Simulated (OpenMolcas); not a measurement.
# A workflow on InNH3Cl (SMILES [NH2][InH][Cl]), part 2 of 3

OpenMolcas 26.06.

## Step 5: The energy along one coordinate at SC-NEVPT2(2,2)/ANO-RCC-VDZP (DKH2, RICD fitting, pt2 variant SC-NEVPT2) (run 4)

step4.input reads:

```
>>> COPY $CurrDir/step2.RasOrb $Project.RasOrb
>>> ForEach K in (1, 2, 3, 4, 5, 6, 7, 8, 9)

&GATEWAY
  Coord
  $CurrDir/point$K.xyz
  Basis
  ANO-RCC-VDZP
  Group
  NoSym
  RICD

&SEWARD

&RASSCF
  FileOrb
  $Project.RasOrb
  Spin
  1
  Nactel
  2 0 0
  Inactive
  37
  Ras2
  2
  OrbListing
  Nothing

&CASPT2
  SC-NEVPT2
  Frozen
  24
>>> EndDo
```

On the command line:

```bash
$ export MOLCAS_MEM=1860
$ pymolcas step4.input > step4.log
```

The log of the run:

```text
--- Start Module: gateway ---

                                              &GATEWAY

                       available to each process: 1.9 GB of memory, 1 thread

++    Symmetry information:
      ---------------------

                    Character Table for C1

                             E
                    a        1  x, y, xy, Rz, z, xz, Ry, yz, Rx, I
--

++    Basis set information:
      ----------------------

      Basis set label: N.ANO-RCC...3S2P1D.

      Electronic valence basis set:
      ------------------
      Associated Effective Charge   7.000000 au
      Associated Actual Charge      7.000000 au
      Nuclear Model: Point charge

      Shell  nPrim  nBasis  Cartesian Spherical Contaminant
         s      14       3        X
         p       9       2        X
         d       4       1                 X

      Basis set label: IN.ANO-RCC...6S5P3D1F.

      Electronic valence basis set:
      ------------------
      Associated Effective Charge  49.000000 au
      Associated Actual Charge     49.000000 au
      Nuclear Model: Point charge

      Shell  nPrim  nBasis  Cartesian Spherical Contaminant
         s      22       6        X
         p      19       5        X
         d      13       3                 X
         f       5       1                 X

      Basis set label: CL.ANO-RCC...4S3P1D.

      Electronic valence basis set:
      ------------------
      Associated Effective Charge  17.000000 au
      Associated Actual Charge     17.000000 au
      Nuclear Model: Point charge

      Shell  nPrim  nBasis  Cartesian Spherical Contaminant
         s      17       4        X
         p      12       3        X
         d       5       1                 X

      Basis set label: H.ANO-RCC...2S1P.

      Electronic valence basis set:
      ------------------
      Associated Effective Charge   1.000000 au
      Associated Actual Charge      1.000000 au
      Nuclear Model: Point charge

      Shell  nPrim  nBasis  Cartesian Spherical Contaminant
         s       8       2        X
         p       4       1        X
--

++    Molecular structure info:
      -------------------------

                    ************************************************
                    **** Cartesian Coordinates / bohr, angstrom ****
                    ************************************************

     Center  Label                x              y              z                     x              y              z
        1      N1              -1.587160       0.348008      -0.795715             -0.839889       0.184158      -0.421074
        2      IN2              1.496852       0.280813       0.619641              0.792100       0.148600       0.327900
        3      CL3              1.872341      -3.346705       3.116536              0.990800      -1.771000       1.649200
        4      H4              -1.962460       1.431388      -2.315243             -1.038489       0.757458      -1.225174
        5      H5              -2.602699      -1.263172      -0.838611             -1.377289      -0.668442      -0.443774
        6      H6               3.888112       2.406377       0.596776              2.057500       1.273400       0.315800

                    ***************************************
                    *    InterNuclear Distances / bohr    *
                    ***************************************

               1 N1            2 IN2           3 CL3           4 H4            5 H5            6 H6
    1 N1       0.000000
    2 IN2      3.393947        0.000000
    3 CL3      6.397246        4.419770        0.000000
    4 H4       1.903557        4.680193        8.187802        0.000000
    5 H5       1.905010        4.617002        6.325368        3.138631        0.000000
    6 H6       6.012862        3.199479        6.596248        6.607544        7.593191        0.000000

                    *******************************************
                    *    InterNuclear Distances / angstrom    *
                    *******************************************

               1 N1            2 IN2           3 CL3           4 H4            5 H5            6 H6
    1 N1       0.000000
    2 IN2      1.796000        0.000000
    3 CL3      3.385277        2.338841        0.000000
    4 H4       1.007319        2.476652        4.332798        0.000000
    5 H5       1.008088        2.443212        3.347241        1.660892        0.000000
    6 H6       3.181870        1.693091        3.490584        3.496562        4.018144        0.000000

                    **************************************
                    *    Valence Bond Angles / degree    *
                    **************************************
                          Atom centers                 Phi
                      4 H4       1 N1       5 H5       110.99
--

            Nuclear Potential Energy            360.99170255 au

--- Stop Module: gateway /rc=_RC_ALL_IS_WELL_ ---
--- Module gateway spent 6 seconds ---

--- Start Module: seward ---

                                              &SEWARD

                       available to each process: 1.9 GB of memory, 1 thread

[... 123 lines left out ...]
                                         RASSCF iterations: Energy and convergence statistics
[... 23 lines left out ...]
      conf/sym  11     Coeff  Weight
[... 24 lines left out ...]
      Final state energy(ies):
[... 107 lines left out ...]
      Spin density orbitals for root   1 are written to the SPDORB.1 file
[... 93 lines left out ...]
      Reference energy:       -6394.2893173708
[... 16 lines left out ...]
      Total energy:           -6395.0033122419
[... 287 lines left out ...]
      Convergence after 16 iterations
[... 16 lines left out ...]
      Natural orbitals and occupation numbers for root  1
[... 23 lines left out ...]
::    RASSCF root number  1 Total energy:  -6394.31420384
[... 116 lines left out ...]
 ###    WARNING: User changed nr of frozen orbitals.                         ###
[... 84 lines left out ...]
      Total energy:           -6395.0240499277
[... 15 lines left out ...]
      Reference weight:           0.83126
[... 293 lines left out ...]
      Note: transformation to natural orbitals
[... 12 lines left out ...]
      *                                                    Final results                                                     *
[... 20 lines left out ...]
      Von Neumann Entropy (Root   1) =  0.13088
[... 161 lines left out ...]
      Imaginary shift                            0.00
[... 40 lines left out ...]
      Reference weight:           0.82975
[... 27 lines left out ...]
::    SC-NEVPT2 Root  1     Total energy:  -6395.01188376
[... 282 lines left out ...]
      printout of CI-coefficients larger than  0.05 for root  1
[... 12 lines left out ...]
++    Final optimization conditions:
[... 46 lines left out ...]
      Dipole Moment (debye):
[... 151 lines left out ...]
 Compute H0 matrices for state    1
[... 29 lines left out ...]
  FINAL SC-NEVPT2 RESULT:
[... 212 lines left out ...]
      Nuclear repulsion energy =  311.18396048
[... 91 lines left out ...]
      energy=   -6394.233143
[... 15 lines left out ...]
      RASSCF energy for state  1                  -6394.23314255
[... 117 lines left out ...]
      Natural orbitals for root   1 are written to the RASORB.1 file
[... 92 lines left out ...]
  FINAL PC-NEVPT2 RESULT:
[... 15 lines left out ...]
      Reference energy:       -6394.2331425532
[... 279 lines left out ...]
                                         RASSCF iterations: Energy and convergence statistics
[... 23 lines left out ...]
      conf/sym  11     Coeff  Weight
[... 24 lines left out ...]
      Final state energy(ies):
[... 108 lines left out ...]
      Spin density orbitals for root   1 are written to the SPDORB.1 file
[... 93 lines left out ...]
      Reference energy:       -6394.2192188259
[... 16 lines left out ...]
      Total energy:           -6394.9073167151
[... 287 lines left out ...]
      Convergence after 15 iterations
[... 16 lines left out ...]
      Natural orbitals and occupation numbers for root  1
[... 23 lines left out ...]
::    RASSCF root number  1 Total energy:  -6394.21883595
[... 117 lines left out ...]
 ###    WARNING: User changed nr of frozen orbitals.                         ###
[... 84 lines left out ...]
      Total energy:           -6394.9044260460
[... 15 lines left out ...]
      Reference weight:           0.83449
[... 293 lines left out ...]
      Note: transformation to natural orbitals
[... 12 lines left out ...]
      *                                                    Final results                                                     *
[... 20 lines left out ...]
      Von Neumann Entropy (Root   1) =  0.99839
[... 162 lines left out ...]
      Imaginary shift                            0.00
[... 40 lines left out ...]
      Reference weight:           0.83468
[... 27 lines left out ...]
::    SC-NEVPT2 Root  1     Total energy:  -6394.90323854
[... 282 lines left out ...]
      printout of CI-coefficients larger than  0.05 for root  1
[... 12 lines left out ...]
++    Final optimization conditions:
[... 46 lines left out ...]
      Dipole Moment (debye):
[... 55 lines left out ...]
      NBO located      1.000 non-bonded electrons on atom IN2
      NBO located      1.000 non-bonded electrons on atom IN2
      NBO located      1.000 non-bonded electrons on atom IN2
      NBO located      1.000 non-bonded electrons on atom IN2
      NBO located      1.000 non-bonded electrons on atom IN2
      NBO located      1.000 non-bonded electrons on atom IN2
      NBO located      1.015 non-bonded electrons on atom CL3
      NBO located      0.991 non-bonded electrons on atom CL3
      NBO located      1.000 non-bonded electrons on atom CL3
      NBO located      1.000 non-bonded electrons on atom CL3
      NBO located      1.000 non-bonded electrons on atom CL3
      NBO located      1.000 non-bonded electrons on atom CL3
      NBO located      1.000 non-bonded electrons on atom CL3
      The remaining    8.161 electrons are to be considered as diffuse
--

--

      Average orbitals are written to the RASORB file
      Natural orbitals for root   1 are written to the RASORB.1 file
      Spin density orbitals for root   1 are written to the SPDORB.1 file

--- Stop Module: rasscf /rc=_RC_ALL_IS_WELL_ ---
--- Module rasscf spent 4 seconds ---

--- Start Module: caspt2 ---

                                              &CASPT2

                       available to each process: 1.9 GB of memory, 1 thread

 ###############################################################################
 ###    WARNING: User changed nr of frozen orbitals.                         ###
 ###############################################################################

++    Wave function specifications:
      -----------------------------

      Number of closed shell electrons          26
      Number of electrons in active shells       2
      Max number of holes in RAS1 space          0
      Max number of electrons in RAS3 space      0
      Number of inactive orbitals               13
      Number of active orbitals                  2
      Number of secondary orbitals              51
      Spin quantum number                      0.0
      State symmetry                             1
      Number of CSFs                             3
      Number of CASSCF root(s) available         1
      NEVPT2 state passed to geometry opt.       1
      A file JOBMIX will be created
      This is a CASSCF or RASSCF reference function
--

++    Orbital specifications:
      -----------------------

      Symmetry species                           1
                                                 a
      Frozen orbitals                           24
      Inactive orbitals                         13
      Active orbitals                            2
      Secondary orbitals                        51
      Deleted orbitals                           0
      Number of basis functions                 90
--

++    NEVPT2 specifications:
      ----------------------

      Type of calculation                        SS-NEVPT2
      Internal contraction for energies          partially and strongly contracted
                                                 (PC-NEVPT2 and SC-NEVPT2)
      Denominator threshold for SC-NEVPT2        1.00E-09
      Fock operator                              state-specific
      0th-order Hamiltonian                      DYALL
      IPEA shift                                 0.00
      Real shift                                 0.00
      Imaginary shift                            0.00
      The input orbitals will be transformed to quasi-canonical
--

--------------------------------------------------------------------------------
 Estimated memory requirements:
  POLY3 :                   250070
  RHS:                      508756
  SIGMA :                   491332
  PRPCTL:                        0
 Available workspace:    232487196

++ NEVPT2 computation for group   1

********************************************************************************
 Multi-State initialization phase begins for group   1
--------------------------------------------------------------------------------
********************************************************************************
 Compute H0 matrices for state    1
--------------------------------------------------------------------------------
--------------------------------------------------------------------------------
 H0 matrices have been computed.

********************************************************************************
  NEVPT2 EQUATION SOLUTION
--------------------------------------------------------------------------------

  Total nr of NEVPT2 parameters:
   Before reduction:      316400
   After  reduction:      309177

 Variance of |WF0>:       2.9522523834
-----------------------------------------------------------------------------------------------------------------------------

  FINAL PC-NEVPT2 RESULT:

      Reference energy:       -6394.2185155838
      E2 (Non-variational):      -0.6838222907
      E2 (Variational):          -0.6838222907
      Total energy:           -6394.9023378745
      Residual norm:              0.0000000000
      Reference weight:           0.83475

      Contributions to the PC-NEVPT2 correlation energy
      Active & Virtual Only:         -0.0000035811
      One Inactive Excited:          -0.0753742760
      Two Inactive Excited:          -0.6084444336

  FINAL SC-NEVPT2 RESULT:

      Reference energy:       -6394.2185155838
      E2 (Non-variational):      -0.6838219259
      E2 (Variational):          -0.6838219259
      Total energy:           -6394.9023375097
      Residual norm:              0.0000000000
      Reference weight:           0.83475

      Contributions to the SC-NEVPT2 correlation energy
      Active & Virtual only:         -0.0000036167
      One Inactive Excited:          -0.0753738739
      Two Inactive Excited:          -0.6084444353

   (Skip denominator check etc. with SC-NEVPT2 wavefunction)

   (Skipping property calculation,
    use PROP keyword to activate)
--

  Total SC-NEVPT2 energies:
::    SC-NEVPT2 Root  1     Total energy:  -6394.90233751

  A NEW JOBIPH FILE NAMED 'JOBMIX' IS PREPARED.
********************************************************************************
--- Stop Module: caspt2 /rc=_RC_ALL_IS_WELL_ ---

>>> END FOREACH

.##################.
.# Happy landing! #.
.##################.

    Timing: Wall=160.18 User=146.89 System=12.81
```

Wall time 2.7 min (1 thread of Arm Neoverse V1, shared host); peak memory 0.37 GiB.

The scan, from its lowest point:

```csv
In2–N1 (Å),energy (kJ/mol)
1.796,54.0
1.995,0.0
2.195,31.5
2.494,128.6
2.893,250.9
3.392,306.0
3.990,313.7
4.788,316.7
5.985,319.1
```

(Part 2 of 3 ends here.)
